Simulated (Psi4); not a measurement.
# Cu2 (SMILES [Cu][Cu]) at CCSD/def2-SVPD

What is the energy change on altering one bond length of Cu2 at CCSD/def2-SVPD? 

The results are computed with Psi4 1.11.

1 further run of the same task is left out (set aside as unsound or not needed).

### Step 1. The system as given

The species is Cu2 (2 atoms), meant as a singlet with charge 0. SMILES: `[Cu][Cu]`. Geometry: the measured bond length.

Bond lengths: Cu1–Cu2 2.220 Å.

### Step 2. A single-point energy at CCSD/def2-SVPD

cu2.in reads:

```
memory 1.6 GB

molecule {
  0 1
  Cu
  Cu 1 2.2197
  units angstrom
  symmetry c1
  no_reorient
  no_com
}

set {
  reference rhf
  puream true
  e_convergence 1e-09
  d_convergence 1e-08
  scf_type pk
  num_frozen_docc 10
}

e, wfn = energy('ccsd/def2-SVPD', return_wfn=True)
print_variables()
```

Started as:

```console
$ psi4 -n 1 cu2.in cu2.out
```

cu2.out:

```text
[...]
  Running in c1 symmetry.
[...]
  Nuclear repulsion =  200.494676836270656
[...]
  Multiplicity = 1
[...]
  Nalpha       = 29
  Nbeta        = 29
[...]
    Number of basis functions: 68
[...]
   @RHF iter   1: -3274.05663041384014   -3.67553e+00   4.03189e-02 DIIS/ADIIS
[...]
   @RHF iter  13: -3277.39748615908320   -2.77396e-11   5.72785e-09 DIIS
[...]
    Orbital Energies [Eh]
    ---------------------
    Doubly Occupied:
       1A   -328.754759     2A   -328.754731     3A    -40.792547
       4A    -40.792540     5A    -35.602675     6A    -35.602667
       7A    -35.602363     8A    -35.602363     9A    -35.602345
      10A    -35.602345    11A     -4.987986    12A     -4.987144
      13A     -3.307275    14A     -3.300400    15A     -3.300400
      16A     -3.300154    17A     -3.299799    18A     -3.299799
      19A     -0.495880    20A     -0.485880    21A     -0.485880
      22A     -0.469212    23A     -0.469212    24A     -0.462665
      25A     -0.462665    26A     -0.447585    27A     -0.447585
      28A     -0.435599    29A     -0.229242
[...]
  @RHF Final Energy: -3277.39748615908320
   => Energetics <=
    Nuclear Repulsion Energy =            200.4946768362706564
    One-Electron Energy =               -4981.0169315821685814
    Two-Electron Energy =                1503.1247685868147528
    Total Energy =                      -3277.3974861590832006
[...]
 Multipole Moments:
 ------------------------------------------------------------------------------------
     Multipole            Electronic (a.u.)      Nuclear  (a.u.)        Total (a.u.)
 ------------------------------------------------------------------------------------
 L = 1.  Multiply by 2.5417464519 to convert [e a0] to [Debye]
 Dipole X            :          0.0000000            0.0000000            0.0000000
 Dipole Y            :         -0.0000000            0.0000000           -0.0000000
 Dipole Z            :         -0.0000000            0.0000000           -0.0000000
 Magnitude           :                                                    0.0000000
[...]
      * MP2 total energy                      = -3278.167765101065015
[...]
      * CCSD total energy                     = -3278.089021455926741
[...]
```

It took 21 s on 1 thread of Intel Xeon Platinum 8488C (Sapphire Rapids), shared host; peak memory 0.32 GiB.

### Step 3. The distorted shape

calc.dat reads:

```
memory 1600 mb

molecule mol {
  Cu     0.000000     0.000000    -1.775800
  Cu     0.000000     0.000000     2.219700
  units angstrom
  symmetry c1
  no_reorient
  no_com
}

set basis def2-SVPD
set reference rhf
set puream true
set e_convergence 1e-09
set d_convergence 1e-08
set scf_type pk
set num_frozen_docc 10

E = energy('ccsd')
```

Started as:

```console
$ psi4 calc.dat calc.out -n 1
```

calc.out:

```text
[...]
  Running in c1 symmetry.
[...]
  Nuclear repulsion =  111.384816461887127
[...]
  Multiplicity = 1
[...]
  Nalpha       = 29
  Nbeta        = 29
[...]
    Number of basis functions: 68
[...]
   @RHF iter   1: -3274.07919461891970   -4.71975e+00   3.93214e-02 ADIIS/DIIS
[...]
   @RHF iter  12: -3277.35116842717616   -8.32188e-11   8.96438e-09 DIIS
[...]
    Orbital Energies [Eh]
    ---------------------
    Doubly Occupied:
       1A   -328.764771     2A   -328.764765     3A    -40.800437
       4A    -40.800435     5A    -35.611077     6A    -35.611077
       7A    -35.611075     8A    -35.611075     9A    -35.610832
      10A    -35.610825    11A     -5.001117    12A     -5.001112
      13A     -3.317104    14A     -3.317104    15A     -3.317086
      16A     -3.317086    17A     -3.316718    18A     -3.316662
      19A     -0.483805    20A     -0.483805    21A     -0.483776
      22A     -0.483776    23A     -0.483357    24A     -0.483357
      25A     -0.483085    26A     -0.483085    27A     -0.482567
      28A     -0.481880    29A     -0.181923
[...]
  @RHF Final Energy: -3277.35116842717616
   => Energetics <=
    Nuclear Repulsion Energy =            111.3848164618871266
    One-Electron Energy =               -4802.0424249123843765
    Two-Electron Energy =                1413.3064400233208744
    Total Energy =                      -3277.3511684271761624
[...]
 Multipole Moments:
 ------------------------------------------------------------------------------------
     Multipole            Electronic (a.u.)      Nuclear  (a.u.)        Total (a.u.)
 ------------------------------------------------------------------------------------
 L = 1.  Multiply by 2.5417464519 to convert [e a0] to [Debye]
 Dipole X            :         -0.0000000            0.0000000           -0.0000000
 Dipole Y            :         -0.0000000            0.0000000           -0.0000000
 Dipole Z            :        -24.3266333           24.3266334            0.0000001
 Magnitude           :                                                    0.0000001
[...]
      * MP2 total energy                      = -3278.088274441956855
[...]
      * CCSD total energy                     = -3278.025009628586304
[...]
```

It took 20 s on 1 thread of Intel Xeon Platinum 8488C (Sapphire Rapids), shared host; peak memory 0.32 GiB.

### Step 4. Summary of results

Level: CCSD/def2-SVPD, 10 core orbitals frozen.

| quantity | value |
| --- | --- |
| first shape: total energy | -3278.08902 Eh |
| first shape: HOMO energy (Hartree–Fock orbitals) | -6.24 eV |
| first shape: LUMO energy (Hartree–Fock orbitals) | 0.45 eV |
| first shape: HOMO–LUMO gap (Hartree–Fock orbitals) | 6.69 eV |
| first shape: correlation energy (10 core orbitals frozen) | -691.5 mEh |
| first shape: T1 diagnostic | 0.022 |
| distorted shape: total energy | -3278.02501 Eh |
| distorted shape: HOMO energy (Hartree–Fock orbitals) | -4.95 eV |
| distorted shape: LUMO energy (Hartree–Fock orbitals) | -0.61 eV |
| distorted shape: HOMO–LUMO gap (Hartree–Fock orbitals) | 4.34 eV |
| distorted shape: correlation energy (10 core orbitals frozen) | -673.8 mEh |
| distorted shape: T1 diagnostic | 0.021 |
| energy change with the Cu1–Cu2 bond stretched from 2.220 to 3.995 Å | 1.742 eV |

**Reading.** One bond (distorted shape) is far stretched, which a spin-restricted single reference describes badly; a broken-symmetry solution may lie lower. With the Cu1–Cu2 bond stretched from 2.220 to 3.995 Å the energy rises by 1.74 eV (168 kJ/mol). The first shape isn't relaxed at this level, so the change isn't measured from a minimum. A restricted reference can't describe the breaking bond well at this length.
